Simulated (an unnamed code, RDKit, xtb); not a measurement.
# Isomers of C4H9FO2Si, a sample narrowed down, part 2 of 2

A sample of isomers of C4H9FO2Si is drawn. Aim: find which of them has the lowest free energy at 298.15 K, then its properties. The sample is small against all isomers, and the most stable one of this formula need not be in it.

xtb, the unnamed code and PySCF; isolated molecules. The steps go on from the part before.

## Step 9: Energies at the top level

Single points at CCSD(T)/def2-SVP + MP2/def2-TZVPP - MP2/def2-SVP on the refined geometries decide the order.

c279b, CCSD(T)/def2-SVP:

File input.yaml:

```yaml
crystal:
  periodic: [false, false, false]
  atoms:
    - symbol: C
      position_ang: [-1.798230, 2.065242, 0.090341]
    - symbol: C
      position_ang: [1.845516, -0.027785, 0.191794]
    - symbol: C
      position_ang: [1.231170, -1.125836, -0.659570]
    - symbol: C
      position_ang: [0.967613, -0.776241, -2.107716]
    - symbol: F
      position_ang: [1.190209, 2.270090, 1.740783]
    - symbol: O
      position_ang: [-0.553962, 1.424285, -0.113007]
    - symbol: O
      position_ang: [0.929911, -2.196263, -0.178544]
    - symbol: Si
      position_ang: [0.511080, 0.955186, 1.059807]
    - symbol: H
      position_ang: [-1.660826, 3.130329, 0.344543]
    - symbol: H
      position_ang: [-2.382368, 2.000982, -0.839823]
    - symbol: H
      position_ang: [-2.379543, 1.584804, 0.898286]
    - symbol: H
      position_ang: [-0.184144, 0.230368, 2.149384]
    - symbol: H
      position_ang: [2.479299, -0.485400, 0.967615]
    - symbol: H
      position_ang: [2.447719, 0.678075, -0.402235]
    - symbol: H
      position_ang: [1.916202, -0.559628, -2.626600]
    - symbol: H
      position_ang: [0.353899, 0.138157, -2.148113]
    - symbol: H
      position_ang: [0.451505, -1.607138, -2.605549]
basis:
  gaussian:
    orbitals: def2-SVP
correlation:
  method: ccsd_t
  frozen_orbitals: {F: 1, O: 1, Si: 5, C: 1, H: 0}
```

Run with:

```bash
dft run input.yaml --threads 4 --pin off --max-ram 7830MiB --events-out events.jsonl --progress --plain --runs-dir runs
```

The program printed, cut to the lines that bear on the results:

```text
Warning: RAYON_NUM_THREADS=4 ignored (pool sized by the plan → 4); use --threads N
Functional definition: HF
  name "HF"
[...]
1601 factors; integrals over basis functions are off by at most 1.5e-3 eV
[...]
mean field -18898.79447551 eV, -694.5178869120 hartree, gradient 6.0e-6 eV, S^2 0.000000; 0 other end points of the search recorded, 0 dependent functions left out
12 core orbitals not correlated: weight in the atoms' cores, before any rotation towards them, 1.000 or more for the frozen orbitals, at most 0.000 for the correlated occupied ones
reference -18898.79447551 eV, -694.5178869120 hartree; 24, 24 occupied and 125, 125 virtual orbitals, 1601 factors
second order -32.50874714 eV of doubles, -0.00000000 eV of singles
cycle   1  -33.20941999 eV  change   -7.0e-1 eV  update   1.4e-1
[...]
cycle   9  -34.26737111 eV  change   -2.5e-5 eV  update   3.7e-5
perturbative correction -0.94310434 eV, -0.0346584453 hartree
Total energy: -18934.00495097 eV, -695.8118480185 hartree
```

Run time: 57 s. Hardware: 4 threads of Arm Neoverse V2, shared host; peak memory 1.8 GiB.

## Step 10: c279b at MP2/def2-TZVPP

input.yaml, as its differences from that of step 9:

```diff
@@ -38,6 +38,3 @@
 basis:
-  gaussian:
-    orbitals: def2-SVP
-correlation:
-  method: ccsd_t
-  frozen_orbitals: {F: 1, O: 1, Si: 5, C: 1, H: 0}
+  gaussian: {orbitals: def2-TZVPP}
+correlation: {method: mp2, frozen_orbitals: {F: 1, O: 1, Si: 5, C: 1, H: 0}}
```

Run with:

```bash
dft run input.yaml --threads 4 --pin off --max-ram 7830MiB --events-out events.jsonl --progress --plain --runs-dir runs
```

The program printed:

```text
Warning: RAYON_NUM_THREADS=4 ignored (pool sized by the plan → 4); use --threads N
Functional definition: HF
  name "HF"
  exchange = exact_x
  correlation = 0
2310 factors; integrals over basis functions are off by at most 1.1e-3 eV
mean field evaluation 1: about -18907.9932 eV, gradient 5.6e1 eV
mean field evaluation 2: about -18908.3994 eV, gradient 5.6e1 eV
mean field evaluation 4: about -18914.9374 eV, gradient 6.3e0 eV
mean field evaluation 8: about -18915.0861 eV, gradient 6.7e-1 eV
mean field evaluation 16: about -18915.0888 eV, gradient 7.1e-6 eV
mean field -18915.08879182 eV, -695.1166919917 hartree, gradient 7.1e-6 eV, S^2 0.000000; 0 other end points of the search recorded, 0 dependent functions left out
12 core orbitals not correlated: weight in the atoms' cores, before any rotation towards them, 1.000 or more for the frozen orbitals, at most 0.000 for the correlated occupied ones
reference -18915.08879182 eV, -695.1166919917 hartree; 24, 24 occupied and 349, 349 virtual orbitals, 2310 factors
second order -40.99686171 eV of doubles, -0.00000000 eV of singles
Total energy: -18956.08565353 eV, -696.6232988710 hartree
```

It took 11 s on 4 threads of Arm Neoverse V2, shared host; peak memory 1.5 GiB.

## Step 11: c285a at CCSD(T)/def2-SVP

File input.yaml:

```yaml
crystal:
  periodic: [false, false, false]
  atoms:
    - {symbol: C, position_ang: [3.281292, 1.885663, 1.833305]}
    - {symbol: C, position_ang: [-0.369420, 0.612070, 0.996779]}
    - {symbol: C, position_ang: [0.141527, 1.325885, -0.292646]}
    - {symbol: C, position_ang: [0.973381, 0.421608, -1.184211]}
    - {symbol: F, position_ang: [1.980332, -0.187844, -0.451190]}
    - {symbol: O, position_ang: [0.520627, 0.907791, 2.057521]}
    - {symbol: O, position_ang: [0.908687, 2.448496, 0.118799]}
    - {symbol: Si, position_ang: [1.465449, 2.250801, 1.700583]}
    - {symbol: H, position_ang: [3.881424, 2.764586, 1.546812]}
    - {symbol: H, position_ang: [3.547465, 1.615459, 2.868394]}
    - {symbol: H, position_ang: [3.532619, 1.045554, 1.169162]}
    - {symbol: H, position_ang: [1.087869, 3.442923, 2.505793]}
    - {symbol: H, position_ang: [-1.384905, 0.970261, 1.245861]}
    - {symbol: H, position_ang: [-0.419821, -0.479464, 0.852670]}
    - {symbol: H, position_ang: [-0.714787, 1.680824, -0.894131]}
    - {symbol: H, position_ang: [0.343455, -0.368859, -1.629114]}
    - {symbol: H, position_ang: [1.438430, 1.016482, -1.987401]}
basis:
  gaussian: {orbitals: def2-SVP}
correlation: {method: ccsd_t, frozen_orbitals: {F: 1, O: 1, Si: 5, C: 1, H: 0}}
```

Run with:

```bash
dft run input.yaml --threads 4 --pin off --max-ram 7830MiB --events-out events.jsonl --progress --plain --runs-dir runs
```

The program printed, cut to the lines that bear on the results:

```text
Warning: RAYON_NUM_THREADS=4 ignored (pool sized by the plan → 4); use --threads N
Functional definition: HF
  name "HF"
[...]
1603 factors; integrals over basis functions are off by at most 1.5e-3 eV
[...]
mean field -18897.82156902 eV, -694.4821332580 hartree, gradient 4.1e-6 eV, S^2 0.000000; 0 other end points of the search recorded, 0 dependent functions left out
12 core orbitals not correlated: weight in the atoms' cores, before any rotation towards them, 1.000 or more for the frozen orbitals, at most 0.000 for the correlated occupied ones
reference -18897.82156902 eV, -694.4821332580 hartree; 24, 24 occupied and 125, 125 virtual orbitals, 1603 factors
second order -32.45374071 eV of doubles, -0.00000000 eV of singles
cycle   1  -33.29709878 eV  change   -8.4e-1 eV  update   1.2e-1
[...]
cycle   9  -34.28841141 eV  change   -4.1e-6 eV  update   1.6e-5
perturbative correction -0.92207998 eV, -0.0338858142 hartree
Total energy: -18933.03206041 eV, -695.7760949500 hartree
```

Wall time 59 s (4 threads of Arm Neoverse V2, shared host); peak memory 1.8 GiB.

## Step 12: Putting it together

Energies in kcal/mol from c279b; G adds the thermal terms to the CCSD(T)/def2-SVP + MP2/def2-TZVPP - MP2/def2-SVP energy. The columns left of the relaxed level are at the tight-binding geometries.

```
label                  SMILES     spin  GFN2-xTB  HF/STO-3G  r2SCAN-D4/def2-SVP  B3LYP-D3(BJ)/def2-SVP  HF/def2-SVP  MP2/def2-SVP  CCSD(T)/def2-SVP + MP2/def2-TZVPP - MP2/def2-SVP     G  share at equilibrium     T1
c279b      CO[Si@H](F)CC(C)=O  singlet       0.0        0.0                 0.0                    0.0          0.0           0.0                                               0.0   0.0               100.0 %  0.013
c285a  C[Si@@H]1OC[C@H](CF)O1  singlet       5.1      -26.3                20.5                   20.8         22.4          23.7                                              21.4  24.7               < 0.1 %  0.011
c269a      CC(C)OC(=O)[SiH2]F  singlet      18.1        6.3                23.8                   24.2         28.1          24.5                                              29.1  28.5               < 0.1 %  0.014
```

Lowest found: c279b, `CO[Si@H](F)CC(C)=O`, a singlet. Bond lengths: C2–C3 1.519 Å, C3–C4 1.513 Å, C1–O6 1.414 Å, C3–O7 1.212 Å, C2–Si8 1.871 Å, F5–Si8 1.629 Å, O6–Si8 1.652 Å, C1–H9 1.104 Å, C1–H10 1.100 Å, C1–H11 1.105 Å, Si8–H12 1.482 Å, C2–H13 1.101 Å, C2–H14 1.102 Å, C4–H15 1.103 Å, C4–H16 1.102 Å, C4–H17 1.098 Å. Some angles: C2–C3–C4 116.1°, C2–C3–O7 121.1°, C4–C3–O7 122.7°, C3–C2–Si8 110.6°, C1–O6–Si8 126.4°, C2–Si8–F5 108.7°, C2–Si8–O6 106.2°, F5–Si8–O6 109.7°, C3–C2–H13 109.1°, C3–C2–H14 112.5°.

```xyz
17

C    -1.7982    2.0652    0.0903
C     1.8455   -0.0278    0.1918
C     1.2312   -1.1258   -0.6596
C     0.9676   -0.7762   -2.1077
F     1.1902    2.2701    1.7408
O    -0.5540    1.4243   -0.1130
O     0.9299   -2.1963   -0.1785
Si    0.5111    0.9552    1.0598
H    -1.6608    3.1303    0.3445
H    -2.3824    2.0010   -0.8398
H    -2.3795    1.5848    0.8983
H    -0.1841    0.2304    2.1494
H     2.4793   -0.4854    0.9676
H     2.4477    0.6781   -0.4022
H     1.9162   -0.5596   -2.6266
H     0.3539    0.1382   -2.1481
H     0.4515   -1.6071   -2.6055
```

## Step 13: Outcome

What follows sums up all 2 parts.

| quantity | value |
| --- | --- |
| lowest structure found | CO[Si@H](F)CC(C)=O, singlet |
| next finalist | C[Si@@H]1OC[C@H](CF)O1, singlet, 24.7 kcal/mol higher in G |
| share at equilibrium, among the finalists | 100.0 % |
| funnel | 49 starts, 47 minima at GFN2-xTB, 13 screening runs, 3 relaxed, 3 ranked |

In words: The lowest structure found is `CO[Si@H](F)CC(C)=O`. Among the finalists first place is clear (24.7 kcal/mol); structures outside the list aren't covered. r2SCAN-D4/def2-SVP, B3LYP-D3(BJ)/def2-SVP, HF/def2-SVP and MP2/def2-SVP already put its bonding pattern lowest among the structures in one piece; GFN2-xTB favours the singlet FC[C@@H]1CCO[SiH2]O1 (c111a, not a finalist); HF/STO-3G favours the singlet C[Si@@H]1OC[C@H](CF)O1. 7 minima inside the window were never screened. Lowest found is not proven lowest: the search is finite, and each finalist counts with one conformer. Only 14 drawn patterns were tried, so whole families of isomers are missing, and the result ranks this sample alone.
